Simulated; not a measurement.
# Be started in the widest void in perovskite SrHfO3, 41 atoms, charge 0

Wanted: geometry and frontier levels of the defect cell, compared across PBEsol, HSE06 and r²SCAN.

Program: an electronic-structure code, PAW, plane waves. These are calculated values, not measurements.

## (1) The system as built

41 atoms (8 Sr, 8 Hf, 24 O, 1 Be); a = 8.211 Å, b = 8.211 Å, c = 8.211 Å, α = 90.00°, β = 90.00°, γ = 90.00°. All atoms were shaken off their sites by about 0.02 Å along each axis. Defect site 1: (0.500, 0.750, 0.500).

Steps to follow: (2) PBEsol relaxation at the single k point (¼, ¼, ¼), on 8 threads of AMD EPYC 9R45; (3) HSE06 single point at the single k point (¼, ¼, ¼), on 8 threads of AMD EPYC 9R45; (4) r²SCAN single point at the single k point (¼, ¼, ¼), on 8 threads of AMD EPYC 9R45.

## (2) Relaxation of the positions (PBEsol)

in.yaml

```yaml
crystal:
  lattice:
    - [8.211132, 0.000000, 0.000000]
    - [0.000000, 8.211132, 0.000000]
    - [0.000000, 0.000000, 8.211132]
  atoms:
    - { symbol: Sr, position: [0.001636, 0.000786, 0.001539] }
    - { symbol: Sr, position: [0.000960, 0.000994, 0.497746] }
    - { symbol: Sr, position: [0.999626, 0.500697, 0.000417] }
    - { symbol: Sr, position: [0.004933, 0.494351, 0.495594] }
    - { symbol: Sr, position: [0.498074, 0.997304, 0.998590] }
    - { symbol: Sr, position: [0.502367, 0.998703, 0.498932] }
    - { symbol: Sr, position: [0.499713, 0.502656, 0.999127] }
    - { symbol: Sr, position: [0.502478, 0.502354, 0.497402] }
    - { symbol: Hf, position: [0.245728, 0.254093, 0.251632] }
    - { symbol: Hf, position: [0.250430, 0.250498, 0.748988] }
    - { symbol: Hf, position: [0.248676, 0.749876, 0.248807] }
    - { symbol: Hf, position: [0.252046, 0.743566, 0.748079] }
    - { symbol: Hf, position: [0.746653, 0.246837, 0.249323] }
    - { symbol: Hf, position: [0.751089, 0.250381, 0.746856] }
    - { symbol: Hf, position: [0.749736, 0.751476, 0.254123] }
    - { symbol: Hf, position: [0.750941, 0.751288, 0.750423] }
    - { symbol: O, position: [0.247434, 0.245338, 0.999657] }
    - { symbol: O, position: [0.251261, 0.248872, 0.499939] }
    - { symbol: O, position: [0.252018, 0.748744, 0.000840] }
    - { symbol: O, position: [0.254209, 0.748921, 0.500557] }
    - { symbol: O, position: [0.748274, 0.257282, 0.001326] }
    - { symbol: O, position: [0.753163, 0.252669, 0.498101] }
    - { symbol: O, position: [0.755566, 0.750083, 0.003361] }
    - { symbol: O, position: [0.751816, 0.755872, 0.498804] }
    - { symbol: O, position: [0.996457, 0.254853, 0.249691] }
    - { symbol: O, position: [0.995744, 0.250045, 0.750570] }
    - { symbol: O, position: [0.002042, 0.751186, 0.250174] }
    - { symbol: O, position: [0.998068, 0.752899, 0.744675] }
    - { symbol: O, position: [0.498671, 0.252312, 0.247688] }
    - { symbol: O, position: [0.503054, 0.247529, 0.748947] }
    - { symbol: O, position: [0.504085, 0.749302, 0.247872] }
    - { symbol: O, position: [0.502372, 0.751729, 0.755154] }
    - { symbol: O, position: [0.252313, 0.993600, 0.251269] }
    - { symbol: O, position: [0.246542, 0.999632, 0.753014] }
    - { symbol: O, position: [0.251617, 0.501955, 0.250445] }
    - { symbol: O, position: [0.249173, 0.503515, 0.753302] }
    - { symbol: O, position: [0.750761, 0.998302, 0.250577] }
    - { symbol: O, position: [0.750553, 0.000574, 0.752551] }
    - { symbol: O, position: [0.749541, 0.501472, 0.246346] }
    - { symbol: O, position: [0.751011, 0.499261, 0.746664] }
    - { symbol: Be, position: [0.503181, 0.752046, 0.496669] }
  symmetry: { detect: false }
kpoints:
  mp_grid: { grid: [1, 1, 1], shift: [0.25, 0.25, 0.25] }
hamiltonian:
  xc: pbesol
scf:
  occupations: { method: fermi_dirac, width: 0.01 }
relax:
  f_tol: 0.03
  max_steps: 80
  escape_saddle: false
  adjacent_minimum: "off"
output:
  forces: true
  eigenvalues: true
  populations: true
```

Started as:

```console
> dft run in.yaml --threads 8 --pin off --max-ram 13300MiB --runs-dir r --events-out ev --progress --plain
```

Output:

```text
Pseudopotentials: kind: paw
Functional definition: PBEsol
  exchange = pbesol_x
  correlation = pbesol_c
Crystal: 41 atoms, lattice volume = 553.617 Å³
Basis set: ecut = 420 eV, 10827 PW (Γ), exchange–correlation on 120×120×120 points (8 copies of the dense FFT grid, shifted against one another)
Bands: 261, of which v1, the nominal top of the filled ones, is band 217 counted from 1 (216 counted from 0)
Symmetry: 1 space group operations
k-points: 1
Non-local potential: Sr, projectors of the file, l = 0: 3, l = 1: 2, l = 2: 2
Non-local potential: Hf, projectors of the file, l = 0: 3, l = 1: 2, l = 2: 2, l = 3: 3
Non-local potential: O, projectors of the file, l = 0: 2, l = 1: 2, l = 2: 1
Non-local potential: Be, projectors of the file, l = 0: 2, l = 1: 2, l = 2: 1
PAW form: soft (Blöchl's): semilocal exchange-correlation on the pseudo side does not see the compensation charge
PAW frozen core: Sr, regenerated for the run's functional, and the local potential with it (the file was generated under x = pbe(κ = 0.804, μ = 0.2195149727645171), c = pbe(β = 0.06672455060314922))
PAW frozen core: Hf, regenerated for the run's functional, and the local potential with it (the file was generated under x = pbe(κ = 0.804, μ = 0.2195149727645171), c = pbe(β = 0.06672455060314922))
PAW frozen core: O, regenerated for the run's functional, and the local potential with it (the file was generated under x = pbe(κ = 0.804, μ = 0.2195149727645171), c = pbe(β = 0.06672455060314922))
PAW frozen core: Be, regenerated for the run's functional, and the local potential with it (the file was generated under x = pbe(κ = 0.804, μ = 0.2195149727645171), c = pbe(β = 0.06672455060314922))
PAW one-centre angular grid: Sr, 110 points (default); XC on 64 Gauss nodes
PAW one-centre angular grid: Hf, 590 points (default); XC on 64 Gauss nodes
PAW one-centre angular grid: O, 110 points (default); XC on 64 Gauss nodes
PAW one-centre angular grid: Be, 110 points (default); XC on 64 Gauss nodes
Initial density: superposition of atomic densities (neutral atoms: chi_scale 0, normalization atom), corrected by the library's trained network
Initial wavefunctions: pseudopotential atomic-orbital guess
Functional: x = pbesol(κ = 0.804, μ = 0.12345679012345678), c = pbesol(β = 0.046)
SCF iter   1: F=—  HF=-166336.555413 eV  |F-HF|=—  |Δ(HF+E_count)|=         —  Δρ=1.95e-2  dr2=2.42e0  ethr=1.77e-3  ⟨swp⟩=9.0  Hψ=1277  notcnv=0  defer=31
preconditioner: auto → Resta (q_TF=auto, 2.620 Å⁻¹)  ε∞=5.4  [insulator: Δε(μ)=0.233 eV  Ē_g=14.172 eV  σ=0.010 eV  W_gap=1.00  n_scr=170 (ndim 8)  ℏωp=29.7 eV  f_vac=0.014  D(μ)=0.00/eV (n_scr^D=0)  ε∞_Penn≈5.4]
SCF iter   2: F=—  HF=-166336.039627 eV  |F-HF|=—  |Δ(HF+E_count)|=   5.16e-1  Δρ=5.32e-3  dr2=1.61e-1  ethr=5.57e-4  ⟨swp⟩=3.0  Hψ=392  notcnv=0  defer=35
SCF iter   3: F=—  HF=-166336.016210 eV  |F-HF|=—  |Δ(HF+E_count)|=   2.34e-2  Δρ=2.64e-3  dr2=6.76e-2  ethr=3.72e-5  ⟨swp⟩=3.0  Hψ=313  notcnv=0  defer=35
SCF iter   4: F=—  HF=-166336.014468 eV  |F-HF|=—  |Δ(HF+E_count)|=   1.74e-3  Δρ=3.29e-3  dr2=1.21e-1  ethr=1.56e-5  ⟨swp⟩=3.0  Hψ=317  notcnv=0  defer=35
SCF iter   5: F=—  HF=-166336.004762 eV  |F-HF|=—  |Δ(HF+E_count)|=   9.71e-3  Δρ=6.18e-4  dr2=3.29e-3  ethr=1.56e-5  ⟨swp⟩=3.0  Hψ=245  notcnv=0  defer=35
SCF iter   6: F=—  HF=-166336.005626 eV  |F-HF|=—  |Δ(HF+E_count)|=   8.64e-4  Δρ=3.09e-4  dr2=8.78e-4  ethr=7.59e-7  ⟨swp⟩=2.0  Hψ=445  notcnv=0  defer=35
SCF iter   7: F=—  HF=-166336.005516 eV  |F-HF|=—  |Δ(HF+E_count)|=   1.10e-4  Δρ=9.63e-5  dr2=7.82e-5  ethr=2.02e-7  ⟨swp⟩=2.0  Hψ=342  notcnv=0  defer=35
SCF iter   8: F=-166336.005508 eV  HF=-166336.005517 eV  |F-HF|=9.75e-6  |Δ(HF+E_count)|=   1.65e-6  Δρ=4.51e-5  dr2=1.41e-5  ethr=5.18e-9  ⟨swp⟩=16.0  Hψ=1529  notcnv=0
SCF 1 converged in 8 iterations: F = -166336.005508 eV  dr2 = 1.41e-5
relax step   1: F+E_penalty+E_count = -166336.00550754 eV  Δ(F+E_penalty+E_count) = +0.000e0 eV  max|allowed force component| = 7.324e0 eV/Å  Δτ_max = 0.0000 Å  (8 SCF iters, dr2 threshold 2.25e-5 eV, accepted)
[... from here on, the SCF cycles and remarks between the steps are left out ...]
relax step   2: F+E_penalty+E_count = -166338.75881573 eV  Δ(F+E_penalty+E_count) = -2.753e0 eV  max|allowed force component| = 4.205e0 eV/Å  Δτ_max = 0.1950 Å  (8 SCF iters, dr2 threshold 1.00e-4 eV, accepted)
relax step   3: F+E_penalty+E_count = -166340.16891351 eV  Δ(F+E_penalty+E_count) = -1.410e0 eV  max|allowed force component| = 1.524e0 eV/Å  Δτ_max = 0.1950 Å  (8 SCF iters, dr2 threshold 1.00e-4 eV, accepted)
relax step   4: F+E_penalty+E_count = -166340.87711953 eV  Δ(F+E_penalty+E_count) = -7.082e-1 eV  max|allowed force component| = 7.322e-1 eV/Å  Δτ_max = 0.1766 Å  (8 SCF iters, dr2 threshold 1.00e-4 eV, accepted)
relax step   5: F+E_penalty+E_count = -166341.27468323 eV  Δ(F+E_penalty+E_count) = -3.976e-1 eV  max|allowed force component| = 4.292e-1 eV/Å  Δτ_max = 0.2000 Å  (7 SCF iters, dr2 threshold 7.04e-5 eV, accepted)
relax step   6: F+E_penalty+E_count = -166341.63751044 eV  Δ(F+E_penalty+E_count) = -3.628e-1 eV  max|allowed force component| = 6.085e-1 eV/Å  Δτ_max = 0.1902 Å  (7 SCF iters, dr2 threshold 4.25e-5 eV, accepted)
relax step   7: F+E_penalty+E_count = -166341.96462562 eV  Δ(F+E_penalty+E_count) = -3.271e-1 eV  max|allowed force component| = 6.458e-1 eV/Å  Δτ_max = 0.1939 Å  (7 SCF iters, dr2 threshold 1.00e-4 eV, accepted)
relax step   8: F+E_penalty+E_count = -166342.45615876 eV  Δ(F+E_penalty+E_count) = -4.915e-1 eV  max|allowed force component| = 8.818e-1 eV/Å  Δτ_max = 0.2000 Å  (7 SCF iters, dr2 threshold 1.00e-4 eV, accepted)
relax step   9: F+E_penalty+E_count = -166342.82937576 eV  Δ(F+E_penalty+E_count) = -3.732e-1 eV  max|allowed force component| = 6.475e-1 eV/Å  Δτ_max = 0.1949 Å  (7 SCF iters, dr2 threshold 1.00e-4 eV, accepted)
relax step  10: F+E_penalty+E_count = -166343.08841199 eV  Δ(F+E_penalty+E_count) = -2.590e-1 eV  max|allowed force component| = 8.179e-1 eV/Å  Δτ_max = 0.1910 Å  (7 SCF iters, dr2 threshold 1.00e-4 eV, accepted)
relax step  11: F+E_penalty+E_count = -166343.36286376 eV  Δ(F+E_penalty+E_count) = -2.745e-1 eV  max|allowed force component| = 4.014e-1 eV/Å  Δτ_max = 0.1942 Å  (7 SCF iters, dr2 threshold 1.00e-4 eV, accepted)
relax step  12: F+E_penalty+E_count = -166343.41700825 eV  Δ(F+E_penalty+E_count) = -5.414e-2 eV  max|allowed force component| = 6.690e-1 eV/Å  Δτ_max = 0.1987 Å  (7 SCF iters, dr2 threshold 3.88e-5 eV, accepted)
relax step  13: F+E_penalty+E_count = -166343.57222573 eV  Δ(F+E_penalty+E_count) = -1.552e-1 eV  max|allowed force component| = 3.342e-1 eV/Å  Δτ_max = 0.2000 Å  (7 SCF iters, dr2 threshold 1.00e-4 eV, accepted)
relax step  14: F+E_penalty+E_count = -166343.42527466 eV  Δ(F+E_penalty+E_count) = +1.470e-1 eV  max|allowed force component| = 5.895e-1 eV/Å  Δτ_max = 0.2000 Å  (7 SCF iters, dr2 threshold 2.79e-5 eV, rejected (line search))
relax step  15: F+E_penalty+E_count = -166343.62734882 eV  Δ(F+E_penalty+E_count) = -5.512e-2 eV  max|allowed force component| = 1.774e-1 eV/Å  Δτ_max = 0.0718 Å  (10 SCF iters, accepted)
relax step  16: F+E_penalty+E_count = -166343.63462649 eV  Δ(F+E_penalty+E_count) = -7.278e-3 eV  max|allowed force component| = 1.961e-1 eV/Å  Δτ_max = 0.1000 Å  (7 SCF iters, dr2 threshold 7.86e-6 eV, accepted)
relax step  17: F+E_penalty+E_count = -166343.64807583 eV  Δ(F+E_penalty+E_count) = -1.345e-2 eV  max|allowed force component| = 6.121e-2 eV/Å  Δτ_max = 0.0279 Å  (5 SCF iters, dr2 threshold 1.08e-5 eV, accepted)
relax step  18: F+E_penalty+E_count = -166343.64978326 eV  Δ(F+E_penalty+E_count) = -1.707e-3 eV  max|allowed force component| = 1.289e-1 eV/Å  Δτ_max = 0.0619 Å  (9 SCF iters, accepted)
relax step  19: F+E_penalty+E_count = -166343.65383479 eV  Δ(F+E_penalty+E_count) = -4.052e-3 eV  max|allowed force component| = 5.578e-2 eV/Å  Δτ_max = 0.0177 Å  (7 SCF iters, dr2 threshold 1.62e-6 eV, accepted)
relax step  20: F+E_penalty+E_count = -166343.64734690 eV  Δ(F+E_penalty+E_count) = +6.488e-3 eV  max|allowed force component| = 1.035e-1 eV/Å  Δτ_max = 0.0475 Å  (9 SCF iters, rejected (line search))
relax step  21: F+E_penalty+E_count = -166343.65497276 eV  Δ(F+E_penalty+E_count) = -1.138e-3 eV  max|allowed force component| = 2.794e-2 eV/Å  Δτ_max = 0.0110 Å  (9 SCF iters, accepted)
SCF converged after 9 iterations
Free energy (F): -166343.654973 eV
Harris-Foulkes:  -166343.654973 eV  (|F-HF|=1.75e-9)
Internal energy: -166343.654973 eV  (E = F + TS)
E sigma→0 (E₀):  -166343.654973 eV
Fermi energy:    14.992144 eV
--- Per-component energies (eV) ---
  E_band       = -961.380741
  E_kinetic    = 9572.023491
  E_local      = -64723.808405  (includes V_loc(G=0)·N_el)
  E_nonlocal   = -7105.977380
  E_hartree    = 28415.802094
  E_xc         = -5538.170016
  E_vxc        = -5705.008627  (∫ρ·V_xc dr)
  E_paw        = -79328.519642  (= ΣΔE_a)
  E_vpaw       = 10169.723379  (= ΣTr[D̂ρ^β])
  E_aug_tail   = 0.059009  (compensation charges beyond the density's cutoff)
  E_ewald      = -47647.004077
  E_core_change = 11.939953  (= ΣΔE_core)
  E_smearing   = -0.000000  (= −TS)
  E_closure    = -0.000000  (closes the sum)
  Σ components = -166343.654973   (vs F -166343.654973, Δ=0.00e0)
--- Forces (eV/Å), atoms counted from 1 ---
  atom   1  Sr    -0.01646280    -0.00414188     0.00258575
  atom   2  Sr    -0.00476539     0.00131998     0.00796720
  atom   3  Sr    -0.00001321     0.01038115     0.00068420
  atom   4  Sr     0.00473657    -0.00198040     0.00296376
  atom   5  Sr     0.00556396     0.00174498     0.00366573
  atom   6  Sr     0.00826272     0.00165446    -0.00296719
  atom   7  Sr     0.00166571     0.00244129     0.00580754
  atom   8  Sr     0.00326765     0.00752626    -0.00648555
  atom   9  Hf     0.02793908     0.01359793     0.00524392
  atom  10  Hf    -0.00165804     0.00314403    -0.00962638
  atom  11  Hf    -0.00543120    -0.01513233    -0.01577770
  atom  12  Hf    -0.00279174     0.00266175    -0.00201225
  atom  13  Hf    -0.02330809    -0.00870571    -0.00245163
  atom  14  Hf    -0.00351622    -0.00276036     0.00154914
  atom  15  Hf     0.01816794    -0.01223399    -0.00432629
  atom  16  Hf     0.00475049     0.00140320    -0.00272812
  atom  17  O     -0.01051042    -0.00802755    -0.00168113
  atom  18  O     -0.00262039    -0.00438267     0.00704163
  atom  19  O      0.00774232     0.00227135    -0.01123415
  atom  20  O     -0.01884227     0.00396093    -0.00439765
  atom  21  O     -0.00173507     0.00685554     0.00960180
  atom  22  O     -0.00118363     0.00633580     0.00843374
  atom  23  O     -0.02183912    -0.00225859     0.00048097
  atom  24  O     -0.01160783     0.00445833     0.00780920
  atom  25  O      0.00566121    -0.00086186     0.00158096
  atom  26  O      0.00819634     0.00332618     0.00466948
  atom  27  O      0.01018215     0.00788703     0.01517658
  atom  28  O      0.00541525    -0.00015800    -0.00454692
  atom  29  O     -0.01293774    -0.00035548    -0.00579789
  atom  30  O     -0.00584203    -0.00655402    -0.00534859
  atom  31  O      0.00795368     0.00891131    -0.00567375
  atom  32  O      0.00620563     0.00351224     0.00107993
  atom  33  O     -0.00147761     0.00265648     0.00341612
  atom  34  O     -0.00430140    -0.00166100     0.00861616
  atom  35  O     -0.00347531    -0.00417757     0.00244015
  atom  36  O      0.00546641    -0.02050004    -0.00508354
  atom  37  O      0.00422045    -0.01081059     0.00558897
  atom  38  O      0.00023507     0.01238993     0.00154642
  atom  39  O      0.00526032    -0.01277534    -0.01060554
  atom  40  O     -0.00435492     0.01054952    -0.00424036
  atom  41  Be     0.01779360    -0.00153546    -0.00299296
  max |Σ_I F_I| component: 2.82e-5 eV/Å
--- Band table (eV) ---
  k-point 0: bands = [... 205 lower levels ..., "10.1176", "10.1524", "10.2128", "10.2423", "10.3219", "10.3855", "10.4022", "10.4753", "10.5356", "10.5966", "10.6670", "14.7105", "15.2738", "15.3519", "15.4701", "15.6110", "15.7212", "15.8583", "16.0868", "16.2973", "16.4360", "16.5039", "16.5422", "16.5950", ... 32 higher levels ...]
--- Relaxed structure (21 steps of the walk, 19 accepted, 0 SCFs on fresh bases) ---
  F+E_penalty+E_count = -166343.65497276 eV   max|allowed force component| = 2.794e-2 eV/Å
  atoms:
    - { symbol: Sr, position: [-0.00434162782574634, -0.008566454660113975, -0.002759026117606448] }
    - { symbol: Sr, position: [0.01644686911599812, -0.0006866304909223402, 0.4872171265645731] }
[... 3 atoms left out ...]
    - { symbol: Sr, position: [0.5224146277298513, 1.0295160862554347, 0.4640722210759862] }
[... 1 atom left out ...]
    - { symbol: Sr, position: [0.5061773943259045, 0.4428622239068756, 0.4878292594823867] }
[... 3 atoms left out ...]
    - { symbol: Hf, position: [0.23162697733363122, 0.754758873776598, 0.7709686734651054] }
[... 2 atoms left out ...]
    - { symbol: Hf, position: [0.7499304918162584, 0.7481046362205193, 0.26138976759499494] }
[... 4 atoms left out ...]
    - { symbol: O, position: [0.3015388164864801, 0.7987436965346255, 0.5159102727050053] }
[... 3 atoms left out ...]
    - { symbol: O, position: [0.6214178698422943, 0.7227523251583667, 0.49426978667409766] }
[... 6 atoms left out ...]
    - { symbol: O, position: [0.5021894746819813, 0.7932643586549336, 0.20551722562757502] }
    - { symbol: O, position: [0.4903714537997501, 0.7115912616734449, 0.7699113572796132] }
[... 8 atoms left out ...]
    - { symbol: Be, position: [0.4659779376879432, 0.7427130176528817, 0.5857059716306592] }
--- Löwdin populations: 41 sites ---
  site symbol       q [e]
     0     Sr      8.2491
     1     Sr      8.2965
     2     Sr      8.2529
     3     Sr      8.2843
     4     Sr      8.2533
     5     Sr      8.2567
     6     Sr      8.2564
     7     Sr      8.2539
     8     Hf     24.8626
     9     Hf     24.8253
    10     Hf     24.8691
    11     Hf     24.9600
    12     Hf     24.9209
    13     Hf     24.8739
    14     Hf     25.0257
    15     Hf     25.1155
    16      O      6.8065
    17      O      6.8915
    18      O      6.7737
    19      O      6.9939
    20      O      6.8226
    21      O      6.8719
    22      O      6.9321
    23      O      6.9884
    24      O      6.8207
    25      O      6.8286
    26      O      6.8541
    27      O      6.7510
    28      O      6.8890
    29      O      6.8707
    30      O      6.8592
    31      O      6.9954
    32      O      6.8543
    33      O      6.8483
    34      O      6.8592
    35      O      6.8621
    36      O      6.8408
    37      O      6.8493
    38      O      6.8388
    39      O      6.8425
    40     Be      0.4569
  spilling = 0.007472 (of n_electrons = 434.000000)
```

Run time: 44 s. Hardware: 8 threads of AMD EPYC 9R45, shared host; peak memory 1.3 GiB.

Recorded steps of the relaxation:

| accepted step | energy change (eV) | largest force component (eV/Å) | SCF cycles |
| --- | --- | --- | --- |
| 1 | 0.000 | 7.324 | 8 |
| 2 | -2.753 | 4.205 | 8 |
| 3 | -4.163 | 1.524 | 8 |
| 4 | -4.872 | 0.732 | 8 |
| 5 | -5.269 | 0.429 | 7 |
| 6 | -5.632 | 0.609 | 7 |
| 7 | -5.959 | 0.646 | 7 |
| 8 | -6.451 | 0.882 | 7 |
| 9 | -6.824 | 0.647 | 7 |
| 10 | -7.083 | 0.818 | 7 |
| 11 | -7.357 | 0.401 | 7 |
| 12 | -7.412 | 0.669 | 7 |
| 13 | -7.567 | 0.334 | 7 |
| 14 | -7.622 | 0.177 | 10 |
| 15 | -7.629 | 0.196 | 7 |
| 16 | -7.643 | 0.061 | 5 |
| 17 | -7.644 | 0.129 | 9 |
| 18 | -7.648 | 0.056 | 7 |
| 19 | -7.649 | 0.028 | 9 |

Largest shifts, less the median shift:

| atom | shift (Å) | dx | dy | dz |
| --- | --- | --- | --- | --- |
| O24 | 1.135 | -1.101 | -0.276 | -0.010 |
| Be41 | 0.834 | -0.336 | -0.081 | 0.759 |
| O20 | 0.562 | 0.358 | 0.405 | 0.154 |
| O34 | 0.525 | 0.226 | 0.033 | 0.473 |
| Sr8 | 0.495 | 0.000 | -0.493 | -0.051 |
| O31 | 0.482 | -0.046 | 0.357 | -0.320 |
| O38 | 0.477 | -0.439 | -0.021 | -0.186 |
| O17 | 0.465 | -0.149 | 0.440 | 0.033 |

The shell about the placed atom Be41 (Å):

| atom | before (Å) | after (Å) | own shift (Å) |
| --- | --- | --- | --- |
| O24 | 2.042 | 1.490 | 1.105 |
| O20 | 2.045 | 1.537 | 0.578 |
| O32 | 2.122 | 1.547 | 0.365 |
| Hf12 | 2.919 | 2.455 | 0.268 |
| Sr6 | 2.025 | 2.600 | 0.416 |
| Sr8 | 2.050 | 2.611 | 0.496 |
| Hf16 | 2.912 | 2.654 | 0.184 |
| O38 | 3.564 | 3.077 | 0.461 |

Top filled level 14.710 eV, lowest empty level 15.274 eV: 0.56 eV apart at the single k point (¼, ¼, ¼).

[end of part 1 of 3]
